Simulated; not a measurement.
**SiBH2F3: geometry optimisation**

Aim: relax SiBH2F3 at this level.

Program: an electronic-structure code. Level of theory: RKS r2SCAN0-D4/def2-SVPD. These are calculated values, not measurements.

## (1) Starting geometry

SMILES `B[Si](F)(F)F`, 7 atoms, charge 0, spin multiplicity 1.

Atoms are counted from 1 here; the program's logs count them from 0.

Bond lengths: B1–Si2 2.009 Å, B1–H6 1.209 Å, B1–H7 1.208 Å, Si2–F3 1.638 Å, Si2–F4 1.635 Å, Si2–F5 1.637 Å. Angles: Si2–B1–H6 119.0°, Si2–B1–H7 121.5°, H6–B1–H7 119.5°, B1–Si2–F3 109.3°, B1–Si2–F4 115.0°, B1–Si2–F5 112.3°, F3–Si2–F4 106.4°, F3–Si2–F5 107.6°, F4–Si2–F5 105.9°.

Geometry (Å):

```xyz
7

B     0.2414   -1.1777    0.3339
Si   -0.1610    0.7096   -0.2241
F     1.2266    1.4413   -0.6967
F    -1.2068    0.8523   -1.4728
F    -0.7968    1.5948    0.9968
H     0.8710   -1.3665    1.3486
H    -0.1132   -2.1218   -0.3314
```

## (2) Relaxation

The input, input.yaml:

```yaml
crystal:
  periodic: [false, false, false]
  atoms:
    - { symbol: B, position_ang: [0.241357, -1.17772, 0.333942] }
    - { symbol: Si, position_ang: [-0.161006, 0.709625, -0.224086] }
    - { symbol: F, position_ang: [1.226621, 1.441349, -0.696726] }
    - { symbol: F, position_ang: [-1.206766, 0.852286, -1.472841] }
    - { symbol: F, position_ang: [-0.796776, 1.594817, 0.996764] }
    - { symbol: H, position_ang: [0.870967, -1.366535, 1.348639] }
    - { symbol: H, position_ang: [-0.113197, -2.121822, -0.331391] }
basis:
  gaussian: { orbitals: def2-SVPD }
hamiltonian:
  xc: { name: r2SCAN0 }
  dispersion: d4
output:
  forces: true
relax:
  f_tol: 0.003
  max_steps: 120
```

On the command line:

```console
dft run input.yaml --threads 1 --pin off --max-ram 2560MiB --backend cpu --events-out ev --progress --plain --runs-dir out
```

Log (excerpt; [...] marks lines left out):

```text
Warning: RAYON_NUM_THREADS=1 ignored (pool sized by the plan → 1); use --threads N
[...]
Functional definition: r2SCAN0
[...]
1087 factors; their error is unknown
[...]
mean field -16726.38086716 eV, -614.6831593200 hartree, gradient 4.4e-6 eV, S^2 0.000000; 0 other end points of the search recorded, 0 dependent functions left out
[...]
reference -16726.38087879 eV, -614.6831597472 hartree; 24, 24 occupied and 105, 105 virtual orbitals, 1087 factors
relax step   1: F+E_penalty+E_count = -16726.41522497 eV  Δ(F+E_penalty+E_count) = +0.000e0 eV  max|allowed force component| = 8.818e-1 eV/Å  Δτ_max = 0.0000 Å  (26 SCF iters, accepted)
[...]
relax step   6: F+E_penalty+E_count = -16726.46564733 eV  Δ(F+E_penalty+E_count) = -6.602e-6 eV  max|allowed force component| = 3.341e-3 eV/Å  Δτ_max = 0.0042 Å  (29 SCF iters, accepted)
[...]
relax step  11: F+E_penalty+E_count = -16726.46567512 eV  Δ(F+E_penalty+E_count) = -7.415e-6 eV  max|allowed force component| = 1.027e-2 eV/Å  Δτ_max = 0.0041 Å  (29 SCF iters, accepted)
[...]
relax step  16: F+E_penalty+E_count = -16726.46570823 eV  Δ(F+E_penalty+E_count) = -6.393e-6 eV  max|allowed force component| = 3.431e-3 eV/Å  Δτ_max = 0.0162 Å  (27 SCF iters, accepted)
[...]
relax step  21: F+E_penalty+E_count = -16726.46571750 eV  Δ(F+E_penalty+E_count) = -1.034e-6 eV  max|allowed force component| = 1.506e-3 eV/Å  Δτ_max = 0.0028 Å  (23 SCF iters, accepted)
[...]
relax step  22: F+E_penalty+E_count = -16726.46571781 eV  Δ(F+E_penalty+E_count) = -3.034e-7 eV  max|allowed force component| = 5.001e-4 eV/Å  Δτ_max = 0.0035 Å  (23 SCF iters, accepted)
[...]
relax step  23: F+E_penalty+E_count = -16726.46571800 eV  Δ(F+E_penalty+E_count) = -1.896e-7 eV  max|allowed force component| = 5.747e-4 eV/Å  Δτ_max = 0.0043 Å  (29 SCF iters, accepted)
1087 factors; their error is unknown
mean field -16726.43125791 eV, -614.6850111459 hartree, gradient 2.3e-5 eV, S^2 0.000000; 1 other end points of the search recorded, 0 dependent functions left out
[...]
reference -16726.43126951 eV, -614.6850115723 hartree; 24, 24 occupied and 105, 105 virtual orbitals, 1087 factors
Total energy: -16726.46572960 eV, -614.6862779571 hartree
Atom 0 at     0.239125    -1.171574     0.328645 Å, force     0.000270     0.000419    -0.000166 eV/Å
Atom 1 at    -0.150016     0.707226    -0.233904 Å, force     0.000574    -0.000163     0.000275 eV/Å
Atom 2 at     1.204504     1.474126    -0.637089 Å, force     0.000114    -0.000189    -0.000331 eV/Å
Atom 3 at    -1.136199     0.853795    -1.492943 Å, force    -0.000183     0.000202    -0.000114 eV/Å
Atom 4 at    -0.832271     1.533657     0.964774 Å, force    -0.000575     0.000029     0.000214 eV/Å
Atom 5 at     0.964338    -1.350451     1.264478 Å, force    -0.000047    -0.000089     0.000115 eV/Å
Atom 6 at    -0.228281    -2.114778    -0.239659 Å, force    -0.000153    -0.000208     0.000008 eV/Å
Dipole moment:     0.091015    -0.490804     0.133989 e Å
```

Run time: 3.5 min. Hardware: 1 thread of Arm Neoverse V2, shared host; peak memory 0.28 GiB.

The steps of the relaxation:

| step | energy from step 1 (eV) | largest force component (eV/Å) |
| --- | --- | --- |
| 1 | 0.0000 | 0.8818 |
| 2 | -0.0357 | 0.5751 |
| 3 | -0.0503 | 0.0299 |
| 4 | -0.0504 | 0.0147 |
| 5 | -0.0504 | 0.0063 |
| 6 | -0.0504 | 0.0033 |
| 7 | -0.0504 | 0.0024 |
| 8 | -0.0504 | 0.0037 |
| 9 | -0.0504 | 0.0071 |
| 10 | -0.0504 | 0.0085 |
| 11 | -0.0504 | 0.0103 |
| 12 | -0.0505 | 0.0112 |
| 13 | -0.0504 | 0.0237 |
| 14 | -0.0505 | 0.0089 |
| 15 | -0.0505 | 0.0052 |
| 16 | -0.0505 | 0.0034 |
| 17 | -0.0505 | 0.0042 |
| 18 | -0.0505 | 0.0044 |
| 19 | -0.0505 | 0.0039 |
| 20 | -0.0505 | 0.0103 |
| 21 | -0.0505 | 0.0015 |
| 22 | -0.0505 | 0.0005 |
| 23 | -0.0505 | 0.0006 |

Bonds that changed most:

| bond | before (Å) | after (Å) | change (Å) |
| --- | --- | --- | --- |
| Si2–F3 | 1.638 | 1.608 | -0.030 |
| Si2–F4 | 1.635 | 1.606 | -0.029 |
| Si2–F5 | 1.637 | 1.608 | -0.029 |
| B1–H7 | 1.208 | 1.196 | -0.012 |
| B1–H6 | 1.209 | 1.197 | -0.012 |
| B1–Si2 | 2.009 | 1.999 | -0.009 |

## (3) Results

```
             quantity      value
        energy gained  0.0505 eV
root mean square move    0.088 Å
        dipole moment     2.48 D
```

In words: Bond lengths: B1–Si2 1.999 Å, B1–H6 1.197 Å, B1–H7 1.196 Å, Si2–F3 1.608 Å, Si2–F4 1.606 Å, Si2–F5 1.608 Å. Angles: Si2–B1–H6 118.6°, Si2–B1–H7 122.1°, H6–B1–H7 119.4°, B1–Si2–F3 110.8°, B1–Si2–F4 115.2°, B1–Si2–F5 110.8°, F3–Si2–F4 106.1°, F3–Si2–F5 107.4°, F4–Si2–F5 106.1°. No frequencies were computed here.
